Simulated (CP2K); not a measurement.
# CH5FOSn (SMILES [CH3][SnH]([OH])[F]) at GFN2-xTB

Aim: the energy change on altering one bond length of CH5FOSn at GFN2-xTB, from 2 runs. 

Program for the calculation: CP2K 2026.2.

2 further runs of the same task are left out: 2 set aside as unsound or not needed.

## 1. The structure to begin with

The species is CH5FOSn (9 atoms), meant as a singlet with charge 0. As SMILES, `[CH3][SnH]([OH])[F]`. The coordinates come from a PBE0-D4/def2-TZVP relaxation. This is one conformer, not always the lowest.

Bond lengths: C1–Sn2 2.120 Å, Sn2–O3 1.954 Å, Sn2–F4 1.928 Å, C1–H5 1.090 Å, C1–H6 1.090 Å, C1–H7 1.090 Å, Sn2–H8 1.697 Å, O3–H9 0.960 Å. Some angles: C1–Sn2–O3 112.2°, C1–Sn2–F4 104.4°, O3–Sn2–F4 104.6°, C1–Sn2–H8 121.5°, O3–Sn2–H8 105.6°, F4–Sn2–H8 107.3°, Sn2–C1–H5 109.8°, Sn2–C1–H6 110.0°, Sn2–C1–H7 108.7°, Sn2–O3–H9 113.8°.

## 2. The energy at GFN2-xTB

Input file job.inp:

```
&global
 project_name job
 run_type ENERGY
 print_level MEDIUM
&end global

&force_eval
 method Quickstep
 &dft
  charge 0
  multiplicity 1
  &qs
   method XTB
   eps_default 1.0E-10
   &xtb
    gfn_type TBLITE
    &tblite
     method GFN2
    &end tblite
    check_atomic_charges F
   &end xtb
  &end qs
  &poisson
   periodic NONE
   poisson_solver ANALYTIC
  &end poisson
  &scf
   scf_guess ATOMIC
   eps_scf 1.0E-07
   max_scf 150
   added_mos 2
   &diagonalization
    algorithm STANDARD
   &end diagonalization
   &mixing
    method DIRECT_P_MIXING
    alpha 0.4
   &end mixing
   &smear ON
    method FERMI_DIRAC
    electronic_temperature [K] 300
   &end smear
  &end scf
  &print
   &moments
    periodic F
    reference COM
    max_moment 1
   &end moments
   &mo ON
    energies T
    occupation_numbers T
    ndigits 6
    &each
     qs_scf 0
    &end each
    add_last NUMERIC
   &end mo
   &hirshfeld OFF
   &end hirshfeld
  &end print
 &end dft
 &subsys
  &cell
   abc [angstrom] 19.5 19.5 18.8
   periodic NONE
  &end cell
  &coord
   SCALED T
   C    0.46123077   0.56031795   0.49328723
   Sn   0.46516923   0.45373846   0.51510638
   O    0.55740513   0.42353333   0.54103191
   F    0.44763077   0.41073333   0.42456383
   H    0.40924615   0.57480513   0.47822340
   H    0.47684103   0.58926667   0.54015426
   H    0.49598974   0.57150769   0.44940426
   H    0.41196410   0.41683590   0.57543617
   H    0.59075385   0.43009744   0.50409574
  &end coord
 &end subsys
&end force_eval
```

The run is started by

```
OMP_NUM_THREADS=1 cp2k.psmp -i job.inp > job.out 2>&1
```

Standard output:

```text
CP2K| version string:                                       CP2K version 2026.2
[...]
 GLOBAL| Method name                                                        CP2K
[...]
 GLOBAL| Run type                                                         ENERGY
[...]
                             - Atoms:                                          9
[...]
                             - Spherical basis functions:                     26
[...]
 Number of electrons:                                                         26
[...]
  *** SCF run converged in    30 steps ***
[...]
  Fermi energy:                                                -0.28197891117442
[...]
 TB_DIPOLE| Moment [Debye]         -0.28639219       3.08899943       1.06543740
 TB_DIPOLE| Derivative [a.u.]       0.00000000       0.00000000       0.00000000
[...]
 ENERGY| Total FORCE_EVAL ( QS ) energy [hartree]            -15.586972481059609
[...]
```

Wall time 1.2 s (1 thread of Intel Xeon at 2.70GHz, shared host); peak memory 0.19 GiB.

## 3. The distorted shape, same level

Input file qs.inp:

```
&GLOBAL
   PROJECT_NAME qs
   RUN_TYPE ENERGY
   PRINT_LEVEL MEDIUM
&END GLOBAL

&FORCE_EVAL
   METHOD Quickstep
   &DFT
      &QS
         METHOD XTB
         EPS_DEFAULT 1.0E-10
         &XTB
            GFN_TYPE TBLITE
            &TBLITE
               METHOD GFN2
            &END TBLITE
            CHECK_ATOMIC_CHARGES F
         &END XTB
      &END QS
      &POISSON
         PERIODIC NONE
         POISSON_SOLVER ANALYTIC
      &END POISSON
      &SCF
         SCF_GUESS ATOMIC
         EPS_SCF 1.0E-07
         MAX_SCF 150
         ADDED_MOS 2
         &DIAGONALIZATION
            ALGORITHM STANDARD
         &END DIAGONALIZATION
         &MIXING
            METHOD DIRECT_P_MIXING
            ALPHA 0.4
         &END MIXING
         &SMEAR ON
            METHOD FERMI_DIRAC
            ELECTRONIC_TEMPERATURE [K] 300
         &END SMEAR
      &END SCF
      &PRINT
         &MOMENTS
            PERIODIC F
            REFERENCE COM
            MAX_MOMENT 1
         &END MOMENTS
         &MO ON
            ENERGIES T
            OCCUPATION_NUMBERS T
            NDIGITS 6
            &EACH
               QS_SCF 0
            &END EACH
            ADD_LAST NUMERIC
         &END MO
         &HIRSHFELD OFF
         &END HIRSHFELD
      &END PRINT
   &END DFT
   &SUBSYS
      &CELL
         ABC 19.5 19.7 19.3
         PERIODIC NONE
      &END CELL
      &COORD
         SCALED T
         C    0.46123077   0.56609117   0.50669127
         Sn   0.46516923   0.46059371   0.52794516
         O    0.55740513   0.43069523   0.55319904
         F    0.44236897   0.40525401   0.41328801
         H    0.40924615   0.58043127   0.49201769
         H    0.47684103   0.59474599   0.55234412
         H    0.49598974   0.57716731   0.46394516
         H    0.41196410   0.42406579   0.58671199
         H    0.59075385   0.43719269   0.51721977
      &END COORD
   &END SUBSYS
&END FORCE_EVAL
```

The run is started by

```
OMP_NUM_THREADS=1 cp2k.psmp -i qs.inp > qs.out 2>&1
```

Standard output:

```text
CP2K| version string:                                       CP2K version 2026.2
[...]
 GLOBAL| Method name                                                        CP2K
[...]
 GLOBAL| Run type                                                         ENERGY
[...]
                             - Atoms:                                          9
[...]
                             - Spherical basis functions:                     26
[...]
 Number of electrons:                                                         26
[...]
  *** SCF run converged in    41 steps ***
[...]
  Fermi energy:                                                -0.34579199496789
[...]
 TB_DIPOLE| Moment [Debye]          0.19109916       4.39244485       3.02929951
 TB_DIPOLE| Derivative [a.u.]       0.00000000       0.00000000       0.00000000
[...]
 ENERGY| Total FORCE_EVAL ( QS ) energy [hartree]            -15.559046459370872
[...]
```

Wall time 1.2 s (1 thread of Intel Xeon at 2.70GHz, shared host); peak memory 0.19 GiB.

## 4. Outcome

At GFN2-xTB:

| quantity | value |
| --- | --- |
| first shape: total energy | -15.58697 Eh |
| first shape: dipole moment (from atomic charges alone) | 3.28 D |
| first shape: HOMO energy | -11.91 eV |
| first shape: LUMO energy | -6.78 eV |
| first shape: HOMO–LUMO gap | 5.13 eV |
| first shape: dispersion energy | -10.56 kJ/mol |
| distorted shape: total energy | -15.55905 Eh |
| distorted shape: dipole moment (from atomic charges alone) | 5.34 D |
| distorted shape: HOMO energy | -10.88 eV |
| distorted shape: LUMO energy | -8.51 eV |
| distorted shape: HOMO–LUMO gap | 2.37 eV |
| distorted shape: dispersion energy | -10.35 kJ/mol |
| energy change with the Sn2–F4 bond stretched from 1.928 to 2.507 Å | 0.760 eV |

What this shows: With the Sn2–F4 bond stretched from 1.928 to 2.507 Å the energy rises by 0.76 eV (17.5 kcal/mol). The first shape isn't relaxed at this level, so the change isn't measured from a minimum. The dipole (first shape) comes from point charges on the atoms alone, without atomic dipoles, so it is partial. The dipole (distorted shape) comes from point charges on the atoms alone, without atomic dipoles, so it is partial.
